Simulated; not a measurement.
# CH5FOSSi2: ring puckering

Program: an electronic-structure code. Level of theory: RKS PBE0-D4/def2-SVP. These are calculated values, not measurements.

## Step 1: The starting structure

SMILES `FC1O[SiH2]S[SiH2]1`, 11 atoms, charge 0, spin multiplicity 1.

Atoms are counted from 1 here; the program's logs count them from 0.

Bond lengths: F1–C2 1.399 Å, C2–O3 1.392 Å, C2–Si6 1.947 Å, C2–H7 1.114 Å, O3–Si4 1.706 Å, Si4–S5 2.171 Å, Si4–H8 1.496 Å, Si4–H9 1.499 Å, S5–Si6 2.168 Å, Si6–H10 1.500 Å, Si6–H11 1.504 Å. Angles: F1–C2–O3 110.0°, F1–C2–Si6 107.7°, F1–C2–H7 107.5°, O3–C2–Si6 108.8°, O3–C2–H7 107.8°, Si6–C2–H7 114.9°, C2–O3–Si4 118.9°, O3–Si4–S5 104.8°, O3–Si4–H8 106.2°, O3–Si4–H9 111.9°, S5–Si4–H8 113.0°, S5–Si4–H9 110.6°, H8–Si4–H9 110.2°, Si4–S5–Si6 92.0°, C2–Si6–S5 101.1°, C2–Si6–H10 112.7°, C2–Si6–H11 110.5°, S5–Si6–H10 110.5° and more.

As a file:

```xyz
11

F     1.6578    0.3773    1.1625
C     1.0667   -0.5209    0.2675
O    -0.0931   -1.0529    0.8226
Si   -1.4856   -0.0715    0.9180
S    -1.3499    1.2511   -0.7986
Si    0.5970    0.4686   -1.3425
H     1.7839   -1.3584    0.1105
H    -2.6571   -1.0000    0.8483
H    -1.5251    0.7190    2.1911
H     1.5516    1.5881   -1.6332
H     0.5190   -0.4575   -2.5257
```

This geometry comes from a loose relaxation at PBE in a small basis, which is not shown.

## Step 3: Setting up the map

- ring dihedral C2–O3–Si4–S5: 7 values from −45 to 45 °
- ring dihedral Si4–S5–Si6–C2: 7 values from −45 to 45 °

Energies count from the relaxed molecule at the same level. Points are written as (first, second).

(The set-up runs are not shown.)

## Step 4: Point (30°, −15°)

Input file input.yaml:

```yaml
crystal:
  periodic: [false, false, false]
  atoms:
    - { symbol: F, position_ang: [1.664755, 0.370001, 1.154782] }
    - { symbol: C, position_ang: [1.068154, -0.504806, 0.271126] }
    - { symbol: O, position_ang: [-0.085955, -1.024164, 0.818806] }
    - { symbol: Si, position_ang: [-1.479896, -0.079448, 0.912254] }
    - { symbol: S, position_ang: [-1.3287, 1.25377, -0.774296] }
    - { symbol: Si, position_ang: [0.58932, 0.457165, -1.337079] }
    - { symbol: H, position_ang: [1.763091, -1.34654, 0.106197] }
    - { symbol: H, position_ang: [-2.641544, -0.999983, 0.830833] }
    - { symbol: H, position_ang: [-1.529337, 0.710249, 2.170721] }
    - { symbol: H, position_ang: [1.536206, 1.568656, -1.622807] }
    - { symbol: H, position_ang: [0.509206, -0.461899, -2.509938] }
basis:
  gaussian: { orbitals: def2-SVP }
hamiltonian:
  xc: pbe0
  dispersion: d4
output:
  forces: true
relax:
  f_tol: 0.02
  max_steps: 50
  escape_saddle: false
  constraints: [{ sites: [1, 2, 3, 4] }, { sites: [3, 4, 5, 1] }]
scf:
  lower_state_search: "off"
```

Run with:

```sh
dft run input.yaml --threads 1 --pin off --max-ram 2560MiB --backend cpu --events-out ev --progress --plain --runs-dir out
```

Q: Estimate wall time and peak memory on 1 thread of Arm Neoverse N1, shared host.

About 21 s, with a peak of 0.27 GiB.
